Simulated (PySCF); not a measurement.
# BrH7P2Si2: core binding energies at several levels of theory, part 3 of 4

PySCF 2.14.0. Atoms count from 0. Earlier steps stand in the parts before.

## 7. Core holes by ΔSCF: HF, X2C

Job settings and geometry (Å):

```
{"job": {"kind": "xps", "xc": "HF"}, "charge": 0, "multiplicity": 1}
P      0.435893     1.535684     1.413017
Si     1.112398    -0.603815     1.752776
P      2.878012    -1.222220     0.463513
Si     4.050448     0.689796     0.675518
Br     4.439544     0.999867     2.854741
H     -0.567384     1.447653     2.428604
H      1.415962     2.079659     2.299217
H     -0.016756    -1.497736     1.353247
H      1.489769    -0.896739     3.166379
H      2.276175    -0.809866    -0.768760
H      3.329643     1.898679     0.180326
H      5.366163     0.573145    -0.012728
```

With the program's defaults for keys left out, this is: delta-SCF UKS HF, pcX-2 on the ionised atom, pcseg-1 elsewhere, spin-free X2C.

Output:

```text
ground state, core basis on atom 0 (P), 176 functions
  cycle   1  E = -3862.88425646  |g| = 4.03e-01
  cycle   2  E = -3862.95335016  |g| = 1.64e-01
  cycle   3  E = -3862.96359544  |g| = 4.72e-02
  cycle   4  E = -3862.96505443  |g| = 9.23e-03
  cycle   5  E = -3862.96511562  |g| = 2.63e-03
  cycle   6  E = -3862.96512241  |g| = 7.16e-04
  cycle   7  E = -3862.96512287  |g| = 1.85e-04
  E(ground) = -3862.96512287 Eh
hole in P 1s of atom 0
  cycle   1  E = -3782.79721539  |g| = 4.68e+00
  cycle   2  E = -3783.79012647  |g| = 1.08e+00
  cycle   3  E = -3783.91886135  |g| = 1.09e-01
  cycle   4  E = -3783.92259169  |g| = 1.99e-02
  cycle   5  E = -3783.92282825  |g| = 5.23e-03
  cycle   6  E = -3783.92287304  |g| = 2.66e-03
  cycle   7  E = -3783.92288924  |g| = 1.53e-03
  cycle   8  E = -3783.92289684  |g| = 7.51e-04
  cycle   9  E = -3783.92289881  |g| = 3.01e-04
  E(ion) = -3783.92289881 Eh   <S^2> = 0.7552   hole on atom = 1.000   binding energy = 2150.848 eV
hole in P 2p of atom 0
  cycle   1  E = -3857.58182566  |g| = 1.34e+00
  cycle   2  E = -3857.91462524  |g| = 4.79e-01
  cycle   3  E = -3857.96231616  |g| = 2.98e-02
  cycle   4  E = -3857.96301318  |g| = 1.15e-02
  cycle   5  E = -3857.96316113  |g| = 5.33e-03
  cycle   6  E = -3857.96322040  |g| = 2.74e-03
  cycle   7  E = -3857.96323783  |g| = 2.21e-03
  cycle   8  E = -3857.96323661  |g| = 1.15e-03
  cycle   9  E = -3857.96323915  |g| = 5.12e-04
  cycle  10  E = -3857.96324001  |g| = 1.70e-04
  E(ion) = -3857.96324001 Eh   <S^2> = 0.7605   hole on atom = 1.002   binding energy = 136.108 eV
  2p3/2 = 135.836 eV   2p1/2 = 136.688 eV
ground state, core basis on atom 1 (Si), 176 functions
  cycle   1  E = -3862.93611254  |g| = 7.19e-02
  cycle   2  E = -3862.93627616  |g| = 6.27e-03
  cycle   3  E = -3862.93628549  |g| = 1.61e-03
  cycle   4  E = -3862.93628673  |g| = 6.42e-04
  cycle   5  E = -3862.93628698  |g| = 1.40e-04
  E(ground) = -3862.93628698 Eh
hole in Si 1s of atom 1
  cycle   1  E = -3793.96720010  |g| = 4.32e+00
  cycle   2  E = -3794.88801196  |g| = 1.07e+00
  cycle   3  E = -3795.03725252  |g| = 1.33e-01
  cycle   4  E = -3795.04586586  |g| = 3.46e-02
  cycle   5  E = -3795.04666553  |g| = 6.67e-03
  cycle   6  E = -3795.04675594  |g| = 2.96e-03
  cycle   7  E = -3795.04677886  |g| = 1.74e-03
  cycle   8  E = -3795.04678952  |g| = 1.00e-03
  cycle   9  E = -3795.04679442  |g| = 4.28e-04
  E(ion) = -3795.04679442 Eh   <S^2> = 0.7565   hole on atom = 1.000   binding energy = 1847.367 eV
hole in Si 2p of atom 1
  cycle   1  E = -3858.68044965  |g| = 1.21e+00
  cycle   2  E = -3858.96057030  |g| = 4.66e-01
  cycle   3  E = -3859.02347686  |g| = 4.66e-02
  cycle   4  E = -3859.02518716  |g| = 1.77e-02
  cycle   5  E = -3859.02552846  |g| = 6.71e-03
  cycle   6  E = -3859.02564224  |g| = 3.11e-03
  cycle   7  E = -3859.02566894  |g| = 1.61e-03
  cycle   8  E = -3859.02567761  |g| = 6.88e-04
  cycle   9  E = -3859.02567924  |g| = 2.75e-04
  E(ion) = -3859.02567924 Eh   <S^2> = 0.7627   hole on atom = 1.002   binding energy = 106.413 eV
  2p3/2 = 106.223 eV   2p1/2 = 106.818 eV
ground state, core basis on atom 2 (P), 176 functions
  cycle   1  E = -3862.96544774  |g| = 8.34e-02
  cycle   2  E = -3862.96561080  |g| = 6.44e-03
  cycle   3  E = -3862.96561938  |g| = 1.65e-03
  cycle   4  E = -3862.96562058  |g| = 6.26e-04
  cycle   5  E = -3862.96562086  |g| = 1.82e-04
  E(ground) = -3862.96562086 Eh
hole in P 1s of atom 2
  cycle   1  E = -3782.79938719  |g| = 4.68e+00
  cycle   2  E = -3783.78631488  |g| = 1.11e+00
  cycle   3  E = -3783.93375188  |g| = 1.25e-01
  cycle   4  E = -3783.93914882  |g| = 2.36e-02
  cycle   5  E = -3783.93944695  |g| = 4.81e-03
  cycle   6  E = -3783.93948208  |g| = 2.37e-03
  cycle   7  E = -3783.93949423  |g| = 1.40e-03
  cycle   8  E = -3783.93950065  |g| = 6.31e-04
  cycle   9  E = -3783.93950199  |g| = 2.48e-04
  E(ion) = -3783.93950199 Eh   <S^2> = 0.7551   hole on atom = 1.000   binding energy = 2150.410 eV
hole in P 2p of atom 2
  cycle   1  E = -3857.58299710  |g| = 1.35e+00
  cycle   2  E = -3857.91611197  |g| = 5.06e-01
  cycle   3  E = -3857.97651666  |g| = 3.18e-02
  cycle   4  E = -3857.97724316  |g| = 1.18e-02
  cycle   5  E = -3857.97739343  |g| = 5.59e-03
  cycle   6  E = -3857.97754199  |g| = 7.00e-03
  cycle   7  E = -3857.97743609  |g| = 2.60e-03
  cycle   8  E = -3857.97743853  |g| = 1.60e-03
  cycle   9  E = -3857.97743823  |g| = 1.01e-03
  cycle  10  E = -3857.97743846  |g| = 4.05e-04
  E(ion) = -3857.97743846 Eh   <S^2> = 0.7610   hole on atom = 1.002   binding energy = 135.735 eV
  2p3/2 = 135.461 eV   2p1/2 = 136.313 eV
ground state, core basis on atom 3 (Si), 176 functions
  cycle   1  E = -3862.93792729  |g| = 7.26e-02
  cycle   2  E = -3862.93812168  |g| = 7.32e-03
  cycle   3  E = -3862.93813411  |g| = 2.20e-03
  cycle   4  E = -3862.93813607  |g| = 7.80e-04
  cycle   5  E = -3862.93813646  |g| = 1.81e-04
  E(ground) = -3862.93813646 Eh
hole in Si 1s of atom 3
  cycle   1  E = -3793.93415976  |g| = 4.32e+00
  cycle   2  E = -3794.82726456  |g| = 1.08e+00
  cycle   3  E = -3794.98946107  |g| = 1.73e-01
  cycle   4  E = -3795.00476829  |g| = 5.01e-02
  cycle   5  E = -3795.00640449  |g| = 7.55e-03
  cycle   6  E = -3795.00651610  |g| = 3.10e-03
  cycle   7  E = -3795.00654128  |g| = 1.69e-03
  cycle   8  E = -3795.00655012  |g| = 9.66e-04
  cycle   9  E = -3795.00655416  |g| = 4.31e-04
  E(ion) = -3795.00655416 Eh   <S^2> = 0.7561   hole on atom = 1.000   binding energy = 1848.513 eV
hole in Si 2p of atom 3
  cycle   1  E = -3858.64911743  |g| = 1.21e+00
  cycle   2  E = -3858.90899716  |g| = 4.89e-01
  cycle   3  E = -3858.98524665  |g| = 7.08e-02
  cycle   4  E = -3858.98865654  |g| = 2.20e-02
  cycle   5  E = -3858.98918141  |g| = 8.07e-03
  cycle   6  E = -3858.98937582  |g| = 5.36e-03
  cycle   7  E = -3858.98940149  |g| = 3.38e-03
  cycle   8  E = -3858.98942731  |g| = 1.54e-03
  cycle   9  E = -3858.98943699  |g| = 5.54e-04
  cycle  10  E = -3858.98943807  |g| = 1.83e-04
  E(ion) = -3858.98943807 Eh   <S^2> = 0.7697   hole on atom = 1.002   binding energy = 107.450 eV
  2p3/2 = 107.228 eV   2p1/2 = 107.822 eV
```

It took 80 s on 1 thread of Arm Neoverse V1, shared host; peak memory 0.74 GiB.

Binding energies by hole, beside the orbital energy of the ground state; the difference holds orbital relaxation and, for a density functional, its self-interaction error:

| hole | stands for | environment | ΔSCF (eV; 2p as the shell's mean) | −ε (eV) | ⟨S²⟩ |
| --- | --- | --- | --- | --- | --- |
| P1s on P0 | P0 | phosphorus bonded to Si, 2 H | 2150.85 | 2181.5 | 0.755 |
| P2p on P0 | P0 | phosphorus bonded to Si, 2 H | 136.12 | 146.5 | 0.761 |
| Si1s on Si1 | Si1 | silicon bonded to 2 P, 2 H | 1847.37 | 1876.7 | 0.757 |
| Si2p on Si1 | Si1 | silicon bonded to 2 P, 2 H | 106.42 | 115.8 | 0.763 |
| P1s on P2 | P2 | phosphorus bonded to 2 Si, H | 2150.41 | 2181.4 | 0.755 |
| P2p on P2 | P2 | phosphorus bonded to 2 Si, H | 135.74 | 146.5 | 0.761 |
| Si1s on Si3 | Si3 | silicon bonded to Br, P, 2 H | 1848.51 | 1877.7 | 0.756 |
| Si2p on Si3 | Si3 | silicon bonded to Br, P, 2 H | 107.43 | 116.7 | 0.770 |

With the spin-orbit splitting: P0 2p3/2 135.84, 2p1/2 136.69 eV; Si1 2p3/2 106.22, 2p1/2 106.82 eV; P2 2p3/2 135.46, 2p1/2 136.31 eV; Si3 2p3/2 107.23, 2p1/2 107.82 eV. The table gives each 2p level as the mean over the whole 2p shell (two parts 2p3/2, one part 2p1/2), which differs a little from the single hole in the log.

## 8. Core-electron binding energies: SCAN, X2C

Same as in step 7 but for these lines:

```diff
@@ -1,2 +1,2 @@
-{"job": {"kind": "xps", "xc": "HF"}, "charge": 0, "multiplicity": 1}
+{"job": {"kind": "xps", "basis": "pcX-1"}, "charge": 0, "multiplicity": 1}
 P      0.435893     1.535684     1.413017
```

Level: delta-SCF UKS SCAN, pcX-1 on the ionised atom, pcseg-1 elsewhere, spin-free X2C.

Output:

```text
ground state, core basis on atom 0 (P), 156 functions
  cycle   1  E = -3867.23395580  |g| = 2.78e-01
  cycle   2  E = -3867.22129723  |g| = 3.33e-01
  cycle   3  E = -3867.26006531  |g| = 4.92e-02
  cycle   4  E = -3867.26089933  |g| = 2.24e-02
  cycle   5  E = -3867.26106168  |g| = 4.43e-03
  cycle   6  E = -3867.26107066  |g| = 1.24e-03
  cycle   7  E = -3867.26106805  |g| = 4.71e-04
  E(ground) = -3867.48439920 Eh
hole in P 1s of atom 0
  cycle   1  E = -3787.09624189  |g| = 4.71e+00
  cycle   2  E = -3784.02625914  |g| = 2.85e+00
  cycle   3  E = -3774.15694677  |g| = 2.83e+00
  cycle   4  E = -3787.98644583  |g| = 5.59e-01
  cycle   5  E = -3787.86990644  |g| = 7.16e-01
  cycle   6  E = -3788.25080081  |g| = 4.66e-02
  cycle   7  E = -3788.25118511  |g| = 4.31e-02
  cycle   8  E = -3788.25253443  |g| = 6.06e-03
  cycle   9  E = -3788.25255795  |g| = 2.73e-03
  cycle  10  E = -3788.25256151  |g| = 8.24e-04
  cycle  11  E = -3788.25256386  |g| = 2.11e-04
  E(ion) = -3788.47747671 Eh   <S^2> = 0.7520   hole on atom = 1.000   binding energy = 2149.888 eV
hole in P 2p of atom 0
  cycle   1  E = -3861.83140846  |g| = 1.38e+00
  cycle   2  E = -3859.50524769  |g| = 1.88e+00
  cycle   3  E = -3861.86282300  |g| = 6.43e-01
  cycle   4  E = -3862.21139996  |g| = 1.43e-01
  cycle   5  E = -3862.21754573  |g| = 1.08e-01
  cycle   6  E = -3862.22617110  |g| = 2.51e-02
  cycle   7  E = -3862.22660582  |g| = 1.07e-02
  cycle   8  E = -3862.22669873  |g| = 2.90e-03
  cycle   9  E = -3862.22670274  |g| = 1.30e-03
  cycle  10  E = -3862.22670682  |g| = 5.63e-04
  cycle  11  E = -3862.22670754  |g| = 2.42e-04
  E(ion) = -3862.46163553 Eh   <S^2> = 0.7536   hole on atom = 1.002   binding energy = 136.676 eV
  2p3/2 = 136.448 eV   2p1/2 = 137.335 eV
ground state, core basis on atom 1 (Si), 156 functions
  cycle   1  E = -3867.24111772  |g| = 1.85e-01
  cycle   2  E = -3867.24051561  |g| = 6.48e-02
  cycle   3  E = -3867.24054071  |g| = 6.13e-02
  cycle   4  E = -3867.24204930  |g| = 8.31e-03
  cycle   5  E = -3867.24206637  |g| = 2.32e-03
  cycle   6  E = -3867.24206765  |g| = 2.43e-04
  E(ground) = -3867.45386075 Eh
hole in Si 1s of atom 1
  cycle   1  E = -3798.29172088  |g| = 4.35e+00
  cycle   2  E = -3798.01098310  |g| = 2.26e+00
  cycle   3  E = -3798.49283609  |g| = 1.04e+00
  cycle   4  E = -3799.25857183  |g| = 3.78e-01
  cycle   5  E = -3799.36892923  |g| = 7.92e-02
  cycle   6  E = -3799.37167087  |g| = 4.91e-02
  cycle   7  E = -3799.37353300  |g| = 9.68e-03
  cycle   8  E = -3799.37359626  |g| = 2.91e-03
  cycle   9  E = -3799.37360385  |g| = 1.21e-03
  cycle  10  E = -3799.37360434  |g| = 2.87e-04
  E(ion) = -3799.59410243 Eh   <S^2> = 0.7528   hole on atom = 1.000   binding energy = 1846.558 eV
hole in Si 2p of atom 1
  cycle   1  E = -3862.94845332  |g| = 1.24e+00
  cycle   2  E = -3862.49074457  |g| = 1.30e+00
  cycle   3  E = -3863.17774791  |g| = 3.74e-01
  cycle   4  E = -3863.28370662  |g| = 1.15e-01
  cycle   5  E = -3863.29319234  |g| = 3.67e-02
  cycle   6  E = -3863.29416987  |g| = 9.81e-03
  cycle   7  E = -3863.29424339  |g| = 2.72e-03
  cycle   8  E = -3863.29424625  |g| = 1.19e-03
  cycle   9  E = -3863.29424659  |g| = 3.94e-04
  E(ion) = -3863.51750432 Eh   <S^2> = 0.7535   hole on atom = 1.002   binding energy = 107.114 eV
  2p3/2 = 106.890 eV   2p1/2 = 107.511 eV
ground state, core basis on atom 2 (P), 156 functions
  cycle   1  E = -3867.25930344  |g| = 2.15e-01
  cycle   2  E = -3867.25854617  |g| = 6.65e-02
  cycle   3  E = -3867.25785497  |g| = 8.21e-02
  cycle   4  E = -3867.26021376  |g| = 3.74e-03
  cycle   5  E = -3867.26021479  |g| = 1.44e-03
  cycle   6  E = -3867.26021611  |g| = 2.14e-04
  E(ground) = -3867.48391699 Eh
hole in P 1s of atom 2
  cycle   1  E = -3787.09390430  |g| = 4.72e+00
  cycle   2  E = -3785.26332584  |g| = 2.55e+00
  cycle   3  E = -3775.91856138  |g| = 2.81e+00
  cycle   4  E = -3788.20845142  |g| = 2.74e-01
  cycle   5  E = -3788.22913014  |g| = 2.19e-01
  cycle   6  E = -3788.26244211  |g| = 4.21e-02
  cycle   7  E = -3788.26357051  |g| = 1.61e-02
  cycle   8  E = -3788.26376068  |g| = 3.77e-03
  cycle   9  E = -3788.26376936  |g| = 1.24e-03
  cycle  10  E = -3788.26377225  |g| = 3.80e-04
  E(ion) = -3788.48806850 Eh   <S^2> = 0.7520   hole on atom = 1.000   binding energy = 2149.587 eV
hole in P 2p of atom 2
  cycle   1  E = -3861.82825841  |g| = 1.38e+00
  cycle   2  E = -3859.90682682  |g| = 1.77e+00
  cycle   3  E = -3861.76254224  |g| = 7.25e-01
  cycle   4  E = -3862.22950581  |g| = 9.83e-02
  cycle   5  E = -3862.23281689  |g| = 6.57e-02
  cycle   6  E = -3862.23572106  |g| = 2.27e-02
  cycle   7  E = -3862.23608229  |g| = 5.69e-03
  cycle   8  E = -3862.23610492  |g| = 2.69e-03
  cycle   9  E = -3862.23611120  |g| = 8.14e-04
  cycle  10  E = -3862.23611363  |g| = 4.41e-04
  E(ion) = -3862.47010878 Eh   <S^2> = 0.7536   hole on atom = 1.002   binding energy = 136.433 eV
  2p3/2 = 136.193 eV   2p1/2 = 137.079 eV
ground state, core basis on atom 3 (Si), 156 functions
  cycle   1  E = -3867.24268725  |g| = 1.87e-01
  cycle   2  E = -3867.24171909  |g| = 7.38e-02
  cycle   3  E = -3867.24171573  |g| = 7.02e-02
  cycle   4  E = -3867.24371836  |g| = 7.58e-03
  cycle   5  E = -3867.24372796  |g| = 1.95e-03
  cycle   6  E = -3867.24373157  |g| = 2.82e-04
  E(ground) = -3867.45388949 Eh
hole in Si 1s of atom 3
  cycle   1  E = -3798.26531138  |g| = 4.35e+00
  cycle   2  E = -3796.54385264  |g| = 2.54e+00
  cycle   3  E = -3787.14005669  |g| = 2.89e+00
  cycle   4  E = -3798.98761849  |g| = 6.91e-01
  cycle   5  E = -3799.09206320  |g| = 5.88e-01
  cycle   6  E = -3799.33724996  |g| = 7.23e-02
  cycle   7  E = -3799.33998194  |g| = 4.51e-02
  cycle   8  E = -3799.34160103  |g| = 1.28e-02
  cycle   9  E = -3799.34173103  |g| = 3.26e-03
  cycle  10  E = -3799.34173953  |g| = 1.05e-03
  cycle  11  E = -3799.34174196  |g| = 2.86e-04
  E(ion) = -3799.55804811 Eh   <S^2> = 0.7528   hole on atom = 1.000   binding energy = 1847.540 eV
hole in Si 2p of atom 3
  cycle   1  E = -3862.92199034  |g| = 1.24e+00
  cycle   2  E = -3861.12693077  |g| = 1.68e+00
  cycle   3  E = -3862.92511729  |g| = 6.13e-01
  cycle   4  E = -3863.25559476  |g| = 9.28e-02
  cycle   5  E = -3863.25905824  |g| = 7.08e-02
  cycle   6  E = -3863.26263796  |g| = 1.98e-02
  cycle   7  E = -3863.26291633  |g| = 6.69e-03
  cycle   8  E = -3863.26294826  |g| = 1.54e-03
  cycle   9  E = -3863.26295064  |g| = 5.07e-04
  cycle  10  E = -3863.26294873  |g| = 2.20e-04
  E(ion) = -3863.48167743 Eh   <S^2> = 0.7522   hole on atom = 1.003   binding energy = 108.089 eV
  2p3/2 = 107.817 eV   2p1/2 = 108.442 eV
```

Run time: 52 s. Hardware: 1 thread of Arm Neoverse V1, shared host; peak memory 0.52 GiB.

The holes in one table. −ε is the ground-state orbital energy:

| hole | stands for | environment | ΔSCF (eV; 2p as the shell's mean) | −ε (eV) | ⟨S²⟩ |
| --- | --- | --- | --- | --- | --- |
| P1s on P0 | P0 | phosphorus bonded to Si, 2 H | 2149.89 | 2092.9 | 0.752 |
| P2p on P0 | P0 | phosphorus bonded to Si, 2 H | 136.74 | 125.9 | 0.754 |
| Si1s on Si1 | Si1 | silicon bonded to 2 P, 2 H | 1846.56 | 1794.0 | 0.753 |
| Si2p on Si1 | Si1 | silicon bonded to 2 P, 2 H | 107.10 | 96.9 | 0.753 |
| P1s on P2 | P2 | phosphorus bonded to 2 Si, H | 2149.59 | 2092.9 | 0.752 |
| P2p on P2 | P2 | phosphorus bonded to 2 Si, H | 136.49 | 126.0 | 0.754 |
| Si1s on Si3 | Si3 | silicon bonded to Br, P, 2 H | 1847.54 | 1794.8 | 0.753 |
| Si2p on Si3 | Si3 | silicon bonded to Br, P, 2 H | 108.03 | 97.6 | 0.752 |

With the spin-orbit splitting: P0 2p3/2 136.45, 2p1/2 137.34 eV; Si1 2p3/2 106.89, 2p1/2 107.51 eV; P2 2p3/2 136.19, 2p1/2 137.08 eV; Si3 2p3/2 107.82, 2p1/2 108.44 eV. The table gives each 2p level as the mean over the whole 2p shell (two parts 2p3/2, one part 2p1/2), which differs a little from the single hole in the log.

(Part 3 of 4 ends here.)
